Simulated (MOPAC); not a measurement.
# PM6 run of TiHOF3 (SMILES [OH][Ti]([F])([F])[F])

Aim: a geometry optimisation of TiHOF3. 

The results are computed with MOPAC 23.2.5.

6 further runs of the same task are left out: 6 set aside as unsound or not needed.

### Step 1. Starting point

TiHOF3: 6 atoms, total charge 0, spin state singlet. As SMILES, `[OH][Ti]([F])([F])[F]`. All atoms were displaced at random from a relaxed shape. The run starts from this shape.

Bond lengths: O1–Ti2 1.742 Å, Ti2–F3 1.749 Å, Ti2–F4 1.756 Å, Ti2–F5 1.758 Å, O1–H6 0.946 Å. Angles: O1–Ti2–F3 110.1°, O1–Ti2–F4 109.5°, O1–Ti2–F5 110.9°, F3–Ti2–F4 110.1°, F3–Ti2–F5 108.8°, F4–Ti2–F5 107.3°, Ti2–O1–H6 142.3°.

### Step 2. A geometry optimisation at PM6

Contents of calc.mop:

```
PM6 CYCLES=300 GRADIENTS GNORM=0.01 BONDS DISP AUX(PRECISION=6) T=10M THREADS=1
F3HOTi charge 0

O     -0.841620 1     0.556639 1     0.860838 1
Ti     0.343282 1    -0.211501 1    -0.159227 1
F      1.636705 1    -0.875058 1     0.813850 1
F     -0.423955 1    -1.485322 1    -1.093147 1
F      1.025242 1     0.935213 1    -1.303322 1
H     -1.655652 1     1.037729 1     0.831123 1
```

Started as:

```console
$ mopac calc.mop
```

calc.out:

```text
MOPAC v23.2.5
PM6 CALCULATION RESULTS
[...]
 *  GNORM      - EXIT WHEN GRADIENT NORM DROPS BELOW 0.010
[...]
           Empirical Formula: H O Ti F3  =     6 atoms
      MOLECULAR POINT GROUP   :   C1
[...]
 CYCLE:     1 TIME:   0.000 TIME LEFT: 10.00M  GRAD.:    79.913 HEAT: -343.0965
[...]
 CYCLE:    30 TIME:   0.000 TIME LEFT: 10.00M  GRAD.:     0.008 HEAT: -354.9755
[...]
     SCF FIELD WAS ACHIEVED
[...]
                              SUM =       -354.97552 KCAL/MOL = FINAL HEAT OF FORMATION
          TOTAL ENERGY            =      -1793.86975 EV
          ELECTRONIC ENERGY       =      -3817.85390 EV
          CORE-CORE REPULSION     =       2023.98416 EV
          COSMO AREA              =        109.85 SQUARE ANGSTROMS
          COSMO VOLUME            =         99.10 CUBIC ANGSTROMS
          GRADIENT NORM           =          0.00828          =       0.00338 PER ATOM
          IONIZATION POTENTIAL    =         13.836649 EV
          HOMO LUMO ENERGIES (EV) =        -13.837 -2.357
          NO. OF FILLED LEVELS    =         16
          MOLECULAR WEIGHT        =        121.9025         POINT GROUP:  C3v
[...]
                             CARTESIAN COORDINATES
   1    O       -0.916555488     0.610595062     0.812821877
   2   Ti        0.329501209    -0.205941018    -0.185214383
   3    F        1.637164993    -0.884902167     0.865711656
   4    F       -0.406234269    -1.561693927    -1.131696366
   5    F        1.076851394     0.963668231    -1.346631175
   6    H       -1.565091329     1.035201385     1.331816155
           Empirical Formula: H O Ti F3  =     6 atoms
      MOLECULAR POINT GROUP   :   C3v
[...]
              NET ATOMIC CHARGES AND DIPOLE CONTRIBUTIONS
  ATOM NO.   TYPE          CHARGE      No. of ELECS.   s-Pop       p-Pop       d-Pop
    1          O          -0.516896        6.5169     1.62387     4.89302
    2         Ti           1.407997        2.5920     0.01292     0.53245     2.04664
    3          F          -0.415679        7.4157     1.93141     5.48427
    4          F          -0.415643        7.4156     1.93140     5.48424
    5          F          -0.415682        7.4157     1.93141     5.48427
    6          H           0.355902        0.6441     0.64410
 DIPOLE           X         Y         Z       TOTAL
 POINT-CHG.    -2.779     1.821     2.226     3.999
 HYBRID         0.234    -0.153    -0.188     0.337
 SUM           -2.545     1.668     2.038     3.662
[...]
 * JOB ENDED NORMALLY *
[...]
```

Wall time 0.08 s (1 thread of Arm Neoverse V1, shared host).

The path in brief:

```tsv
step	energy from the first frame kept (eV)	largest force (eV/Å)
0	0.0000	1.8615
2	-0.2532	3.0233
4	-0.4040	1.5524
6	-0.4918	0.3186
8	-0.5017	0.1828
10	-0.5097	0.1507
12	-0.5129	0.0591
14	-0.5138	0.0623
16	-0.5145	0.0455
18	-0.5150	0.0231
20	-0.5150	0.0072
22	-0.5151	0.0109
24	-0.5151	0.0072
26	-0.5151	0.0051
28	-0.5151	0.0022
29	-0.5151	0.0003
```

After the run. Bond lengths: O1–Ti2 1.793 Å, Ti2–F3 1.810 Å, Ti2–F4 1.810 Å, Ti2–F5 1.810 Å, O1–H6 0.933 Å. Angles: O1–Ti2–F3 110.5°, O1–Ti2–F4 110.5°, O1–Ti2–F5 110.5°, F3–Ti2–F4 108.4°, F3–Ti2–F5 108.5°, F4–Ti2–F5 108.4°, Ti2–O1–H6 180.0°.

### Step 3. Results

Level: PM6.

| quantity | value |
| --- | --- |
| total energy at the end | -65.92350 Eh |
| dipole moment | 3.66 D |
| HOMO energy | -13.84 eV |
| LUMO energy | -2.36 eV |
| HOMO–LUMO gap | 11.48 eV |
| heat of formation | -355.0 kcal/mol |

At the final geometry: Bond lengths: O1–Ti2 1.793 Å, Ti2–F3 1.810 Å, Ti2–F4 1.810 Å, Ti2–F5 1.810 Å, O1–H6 0.933 Å. Angles: O1–Ti2–F3 110.5°, O1–Ti2–F4 110.5°, O1–Ti2–F5 110.5°, F3–Ti2–F4 108.4°, F3–Ti2–F5 108.5°, F4–Ti2–F5 108.4°, Ti2–O1–H6 180.0°. The optimisation took 29 steps and changed the energy by -0.515 eV.
